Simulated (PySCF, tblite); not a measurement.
# C₅H₁₀GeN₂: geometry, infrared bands and NMR shifts

What infrared bands and NMR shifts should C₅H₁₀GeN₂ (`Cc1cn[n]([GeH3])c1C`) show?

The runs use tblite 0.8.0 and PySCF 2.14.0, with density-fitted response routines of our own; the level of theory stands in each step. All values are computed, except where a source is named. Atoms are numbered from 0 throughout.

## (1) Starting geometry

18 atoms, charge 0, multiplicity 1; geometry from: force field or distance geometry start.

Bonds of the start (Å): C0–C1 1.47, C1–C2 1.39, C2–N3 1.35, N3–N4 1.31, N4–Ge5 1.87, N4–C6 1.35, C6–C7 1.49, C6–C1 1.39, C0–H8 1.11, C0–H9 1.14, C0–H10 1.12, C2–H11 1.09, Ge5–H12 1.54, Ge5–H13 1.57, Ge5–H14 1.56, C7–H15 1.11, C7–H16 1.11, C7–H17 1.09.

## (2) Relaxing the molecule with GFN2-xTB

The job: settings as JSON, then the geometry in Å.

```
{"job": {"kind": "relax", "xc": "GFN2-xTB", "basis": "xTB"}, "charge": 0, "multiplicity": 1}
C     -2.565000     0.150200    -0.233700
C     -1.229600    -0.454100    -0.080100
C     -0.940300    -1.808700     0.071200
N      0.403500    -1.926400     0.180600
N      0.968400    -0.746600     0.140400
Ge     2.806500    -0.404400     0.250900
C      0.001600     0.179200    -0.028900
C      0.201500     1.652200    -0.131600
H     -2.575400     0.957500    -1.002100
H     -2.866500     0.642000     0.745800
H     -3.324700    -0.636200    -0.452800
H     -1.631400    -2.651300     0.086900
H      3.478000    -0.276000    -1.126500
H      3.524100    -1.619000     0.947200
H      3.108300     0.848100     1.129100
H     -0.758200     2.112300    -0.429700
H      0.927900     1.936300    -0.921700
H      0.462600     2.051200     0.843300
```

The run is started by

```bash
$ OMP_NUM_THREADS=1 python probes_run.py task.json out
```

The driver reads the jobs from task.json and runs them one after another.

The log of the run:

```text
step      E/eV     max force
  0    -641.20824    2.800
  1    -641.42417    0.836
  2    -641.49239    0.584
  3    -641.52742    0.580
  4    -641.56059    0.572
  5    -641.58963    0.462
  6    -641.60899    0.341
  7    -641.62249    0.269
  8    -641.63657    0.383
  9    -641.65175    0.422
 10    -641.66477    0.305
 11    -641.67264    0.189
 12    -641.67683    0.153
 13    -641.67993    0.154
 14    -641.68364    0.154
 15    -641.68729    0.144
 16    -641.68995    0.113
 17    -641.69187    0.114
 18    -641.69363    0.106
 19    -641.69530    0.111
 20    -641.69681    0.087
 21    -641.69818    0.085
 22    -641.69955    0.091
 23    -641.70098    0.100
 24    -641.70237    0.094
 25    -641.70366    0.083
 26    -641.70487    0.081
 27    -641.70593    0.067
 28    -641.70669    0.062
 29    -641.70718    0.050
 30    -641.70753    0.045
 31    -641.70785    0.039
 32    -641.70818    0.043
 33    -641.70854    0.055
 34    -641.70892    0.070
 35    -641.70928    0.061
 36    -641.70955    0.040
 37    -641.70973    0.027
 38    -641.70987    0.026
 39    -641.70999    0.027
 40    -641.71008    0.026
 41    -641.71017    0.023
 42    -641.71026    0.023
 43    -641.71039    0.029
 44    -641.71057    0.042
 45    -641.71076    0.037
 46    -641.71094    0.045
 47    -641.71110    0.050
 48    -641.71126    0.041
 49    -641.71143    0.033
 50    -641.71157    0.028
 51    -641.71167    0.023
 52    -641.71175    0.023
 53    -641.71182    0.026
 54    -641.71188    0.022
 55    -641.71194    0.021
 56    -641.71201    0.019
 57    -641.71208    0.029
 58    -641.71215    0.022
 59    -641.71218    0.011
 60    -641.71220    0.011
 61    -641.71222    0.019
 62    -641.71227    0.027
 63    -641.71233    0.028
 64    -641.71242    0.024
 65    -641.71253    0.025
 66    -641.71268    0.033
 67    -641.71291    0.054
 68    -641.71320    0.057
 69    -641.71351    0.037
 70    -641.71381    0.036
 71    -641.71414    0.059
 72    -641.71459    0.084
 73    -641.71512    0.080
 74    -641.71561    0.065
 75    -641.71505    0.131
 76    -641.71597    0.034
 77    -641.71603    0.018
 78    -641.71612    0.019
 79    -641.71618    0.022
 80    -641.71627    0.027
 81    -641.71637    0.029
 82    -641.71648    0.022
 83    -641.71655    0.020
 84    -641.71662    0.019
 85    -641.71671    0.022
 86    -641.71682    0.024
 87    -641.71691    0.027
 88    -641.71699    0.026
 89    -641.71707    0.021
 90    -641.71721    0.022
 91    -641.71742    0.032
 92    -641.71775    0.038
 93    -641.71807    0.040
 94    -641.71829    0.035
 95    -641.71845    0.037
 96    -641.71867    0.044
 97    -641.71900    0.047
 98    -641.71938    0.054
 99    -641.71966    0.081
100    -641.72005    0.047
101    -641.72035    0.035
102    -641.72064    0.041
103    -641.72089    0.057
104    -641.72111    0.047
105    -641.72134    0.045
106    -641.72153    0.025
107    -641.72162    0.069
108    -641.72177    0.027
109    -641.72188    0.018
110    -641.72206    0.018
111    -641.72218    0.024
112    -641.72225    0.019
113    -641.72230    0.019
114    -641.72235    0.017
115    -641.72243    0.027
116    -641.72256    0.023
117    -641.72263    0.053
118    -641.72274    0.020
119    -641.72278    0.012
120    -641.72282    0.019
121    -641.72285    0.018
122    -641.72289    0.014
123    -641.72292    0.012
124    -641.72296    0.011
125    -641.72300    0.010
126    -641.72302    0.008
```

Along the way: (not every step is listed)

```csv
step,energy from step 0 (eV),largest force (eV/Å)
0,0.0000,2.8001
1,-0.2159,0.8358
2,-0.2841,0.5837
3,-0.3192,0.5799
4,-0.3524,0.5715
5,-0.3814,0.4615
6,-0.4007,0.3406
7,-0.4142,0.2691
8,-0.4283,0.3830
19,-0.4871,0.1109
30,-0.4993,0.0448
41,-0.5019,0.0226
52,-0.5035,0.0229
63,-0.5041,0.0284
74,-0.5074,0.0654
85,-0.5085,0.0220
96,-0.5104,0.0438
107,-0.5134,0.0686
118,-0.5145,0.0202
121,-0.5146,0.0181
122,-0.5146,0.0143
123,-0.5147,0.0121
124,-0.5147,0.0108
125,-0.5148,0.0097
126,-0.5148,0.0084
```

Close pairs (by a distance rule), those that changed most:

```csv
bond,before (Å),after (Å),change (Å)
Ge5–H13,1.573,1.479,-0.094
Ge5–H14,1.559,1.499,-0.060
C0–H9,1.137,1.090,-0.047
N3–N4,1.309,1.348,+0.040
C2–N3,1.353,1.315,-0.039
Ge5–H12,1.538,1.500,-0.038
N4–Ge5,1.873,1.836,-0.037
C0–H10,1.115,1.087,-0.028
```

The final coordinates are the input of the step that follows.

## (3) Infrared spectrum with GFN2-xTB

The job: settings as JSON, then the geometry in Å.

```
{"job": {"kind": "ir", "xc": "GFN2-xTB", "basis": "xTB"}, "charge": 0, "multiplicity": 1}
C     -2.607274     0.095709    -0.153288
C     -1.220342    -0.430274    -0.018292
C     -0.812009    -1.760420     0.173041
N      0.497493    -1.850479     0.249900
N      0.974521    -0.596848     0.112509
Ge     2.803808    -0.493232     0.222540
C     -0.039535     0.286161    -0.050615
C      0.205947     1.741702    -0.215215
H     -2.705784     0.690734    -1.061151
H     -2.859925     0.733661     0.693948
H     -3.318072    -0.725641    -0.192956
H     -1.425375    -2.637382     0.253387
H      3.317381     0.177176    -1.016698
H      3.217244    -1.907699     0.346200
H      3.159098     0.343359     1.414612
H     -0.328183     2.122401    -1.085023
H      1.273650     1.925891    -0.344552
H     -0.141403     2.291498     0.659997
```

The log of the run:

```text
mode    cm-1     km/mol
  1      36.5      0.13
  2      55.0      0.08
  3      74.6      1.33
  4      95.3      0.84
  5     135.6      2.77
  6     222.1      0.65
  7     242.6      0.54
  8     285.2      0.09
  9     302.5     27.98
 10     416.0      4.69
 11     553.3     94.57
 12     578.1     80.79
 13     608.0     12.62
 14     630.8      0.30
 15     655.1      6.08
 16     735.1    290.43
 17     756.9     34.57
 18     802.9    113.22
 19     835.0    169.98
 20     842.1      1.15
 21     944.8      3.74
 22     999.6     13.96
 23    1030.1      8.69
 24    1030.3      9.84
 25    1041.8      1.60
 26    1111.3     18.12
 27    1189.3     15.56
 28    1214.7    117.89
 29    1341.0     60.94
 30    1394.5      4.66
 31    1404.9      0.37
 32    1430.3      5.84
 33    1456.7      2.85
 34    1470.5     26.77
 35    1483.0      4.44
 36    1488.4      5.34
 37    1499.9     32.50
 38    1602.3      2.02
 39    1973.6    149.17
 40    2030.8    464.76
 41    2174.5    259.50
 42    2985.6     30.12
 43    2991.7     46.34
 44    2992.3     11.86
 45    3006.6     25.35
 46    3012.5     30.89
 47    3046.2     25.44
 48    3154.1     34.38
```

The strongest bands and the atoms that carry them (share of the mass-weighted mode):

```csv
cm⁻¹,km/mol,atoms
553,94.6,"H14 42 %, H12 37 %"
735,290.4,"H13 27 %, H12 26 %, H14 25 %"
803,113.2,"H13 56 %, H12 22 %, H14 20 %"
835,170.0,"H14 48 %, H12 48 %"
1215,117.9,"N3 37 %, N4 31 %, H11 15 %"
1974,149.2,"H12 51 %, H14 44 %"
2031,464.8,"H14 53 %, H12 45 %"
2174,259.5,H13 94 %
```

## (4) Shielding tensors: PBE0/pcSseg-1

Same as in step 3 but for these lines:

```diff
@@ -1,2 +1,2 @@
-{"job": {"kind": "ir", "xc": "GFN2-xTB", "basis": "xTB"}, "charge": 0, "multiplicity": 1}
+{"job": {"kind": "nmr", "xc": "PBE0", "basis": "pcSseg-1"}, "charge": 0, "multiplicity": 1}
 C     -2.607274     0.095709    -0.153288
```

Method: GIAO PBE0/pcSseg-1 NMR shielding, non-relativistic, gas phase.

The log of the run:

```text
coarse grid: 68280 points
cycle   1  E = -2382.0810129411  dE =  6.404e-01  |g| = 9.267e-01  |ddm| = 4.170e+00
cycle   2  E = -2382.0481384969  dE =  3.287e-02  |g| = 9.676e-01  |ddm| = 1.238e+00
cycle   3  E = -2382.1559873291  dE = -1.078e-01  |g| = 1.789e-01  |ddm| = 7.657e-01
cycle   4  E = -2382.1615959522  dE = -5.609e-03  |g| = 9.103e-02  |ddm| = 2.239e-01
cycle   5  E = -2382.1632748768  dE = -1.679e-03  |g| = 9.112e-03  |ddm| = 7.725e-02
cycle   6  E = -2382.1632866210  dE = -1.174e-05  |g| = 4.912e-03  |ddm| = 1.112e-02
cycle   7  E = -2382.1632915651  dE = -4.944e-06  |g| = 1.533e-03  |ddm| = 5.352e-03
final grid: 144784 points
cycle   8  E = -2382.1632925584  dE =  1.465e-06  |g| = 2.991e-03  |ddm| = 5.452e-03
cycle   9  E = -2382.1632862926  dE =  6.266e-06  |g| = 6.036e-03  |ddm| = 8.825e-03
cycle  10  E = -2382.1632946143  dE = -8.322e-06  |g| = 1.999e-04  |ddm| = 5.840e-03
cycle  11  E = -2382.1632946221  dE = -7.887e-09  |g| = 3.438e-05  |ddm| = 1.692e-04
cycle  12  E = -2382.1632946224  dE = -2.492e-10  |g| = 1.474e-05  |ddm| = 4.605e-05
converged SCF energy = -2382.1632946224

GIAO shielding tensors (ppm)
atom      isotropic    diamagn.    paramagn.     s11        s22        s33       span
  0 C      175.719     244.123     -68.404    165.325    173.281    188.551     23.226
  1 C       67.457     270.831    -203.374     -3.488     53.645    152.213    155.701
  2 C       39.148     249.062    -209.914    -50.803     50.288    117.960    168.763
  3 N      -89.240     323.949    -413.189   -308.983    -96.861    138.124    447.107
  4 N       40.590     337.967    -297.378    -67.116     71.588    117.297    184.413
  5 Ge    1478.813    2756.916   -1278.103   1357.643   1452.196   1626.601    268.958
  6 C       42.359     257.014    -214.654    -34.271     32.565    128.785    163.056
  7 C      172.779     248.787     -76.008    163.233    168.447    186.657     23.423
  8 H       29.610      29.183       0.427     24.542     28.472     35.816     11.274
  9 H       29.592      28.892       0.701     24.758     27.713     36.305     11.547
 10 H       29.514      28.454       1.061     24.150     28.466     35.927     11.777
 11 H       24.250      32.342      -8.091     21.854     24.392     26.504      4.649
 12 H       26.607      29.455      -2.848     19.579     22.845     37.396     17.817
 13 H       26.492      29.119      -2.628     18.621     22.884     37.971     19.350
 14 H       26.662      29.418      -2.756     19.762     22.656     37.569     17.808
 15 H       29.178      30.282      -1.104     24.219     27.720     35.595     11.376
 16 H       29.391      31.657      -2.266     22.841     31.306     34.025     11.184
 17 H       29.251      30.149      -0.897     24.948     26.728     36.079     11.131
```

Wall time 35 s (1 thread of Arm Neoverse V2, shared host); peak memory 0.95 GiB.

The references, computed at this level on geometries of the same kind, shield at (ppm): ¹H TMS 31.72, ¹³C TMS 186.9, ¹⁵N NH3 267.7, ⁷³Ge GeMe4 1331. Their shielding less the atom's gives the shift. The references are single molecules in the gas phase, so shifts against H2O, NH3, PH3, H3PO4 or CFCl3 are not on the usual liquid scales and can be off by tens of ppm. Atoms listed in one row are averaged.

```csv
atoms,environment,σ (ppm),δ (ppm)
C2,aromatic CH next to a ring nitrogen,39.1,147.8
C6,substituted aromatic carbon next to a ring nitrogen,42.4,144.6
C1,substituted aromatic carbon,67.5,119.5
C7,methyl carbon on an aromatic ring,172.8,14.1
C0,methyl carbon on an aromatic ring,175.7,11.2
H11,hydrogen on an aromatic CH next to a ring nitrogen,24.25,7.47
"H12, H13, H14",hydrogen on a germanium bonded to N,26.59,5.13
"H15, H16, H17",hydrogen on a methyl carbon on an aromatic ring,29.27,2.44
"H8, H9, H10",hydrogen on a methyl carbon on an aromatic ring,29.57,2.14
N3,pyridine-type nitrogen of an azole,-89.2,357.0
N4,pyrrole-type ring nitrogen,40.6,227.1
Ge5,"germanium bonded to N, 3 H",1479,-148
```

The run also stored atomic charges by several schemes (e):

```csv
atoms,Mulliken,IAO,Hirshfeld,ESP fit
C0,-0.10,-0.43,-0.12,-0.61
C1,-0.67,-0.09,-0.05,0.04
C2,0.23,-0.08,-0.04,-0.01
N3,-0.24,-0.27,-0.17,-0.50
N4,-0.74,-0.21,-0.07,0.08
Ge5,0.49,0.64,0.38,0.42
C6,0.32,0.06,0.03,0.15
C7,-0.14,-0.43,-0.11,-0.58
```

Mayer bond orders: C0–C1 1.06, C1–C2 1.35, C2–N3 1.55, N3–N4 1.18, N4–Ge5 0.67, N4–C6 0.98, C6–C7 1.11, C6–C1 1.37.

Ring of atoms C1, C2, N3, N4, C6: NICS(0) -12.5, NICS(1) -11.8, NICS(1)zz -29.2 ppm (means of both faces).

## (5) Results

| quantity | value |
| --- | --- |
| strongest single infrared mode (GFN2-xTB) | 2031 cm⁻¹, 465 km/mol |
| zero-point energy (GFN2-xTB) | 84.9 kcal/mol |
| ¹³C shifts against TMS (PBE0/pcSseg-1) | 147.8, 144.6, 119.5, 14.1, 11.2 ppm |
| ¹H shifts against TMS (PBE0/pcSseg-1, means over atoms taken as alike) | 7.47, 5.13, 2.44, 2.14 ppm |
| ¹⁵N shifts against NH3 (PBE0/pcSseg-1) | 357.0, 227.1 ppm |
| ⁷³Ge shifts against GeMe4 (PBE0/pcSseg-1) | -148 ppm |

**Reading.** The optimisation took 126 steps and gained 0.515 eV; among the close pairs (by a distance rule), Ge5–H13 changed most, from 1.573 to 1.479 Å. No mode is imaginary among the 48: a minimum at this level. The strongest single mode, at 2031 cm⁻¹, moves mainly H14 and H12. Unscaled tight-binding wavenumbers are off by several per cent, some by more. Its intensities can rank the bands wrongly. At PBE0/pcSseg-1: Shielding is most anisotropic at N3 (span 447 ppm, paramagnetic term -413 ppm). NICS(1)zz of -29 ppm above the planar ring from C1 marks a diatropic (aromatic) ring current. Spin-orbit coupling is left out, which matters for shieldings and couplings at and beside the heavy atoms.
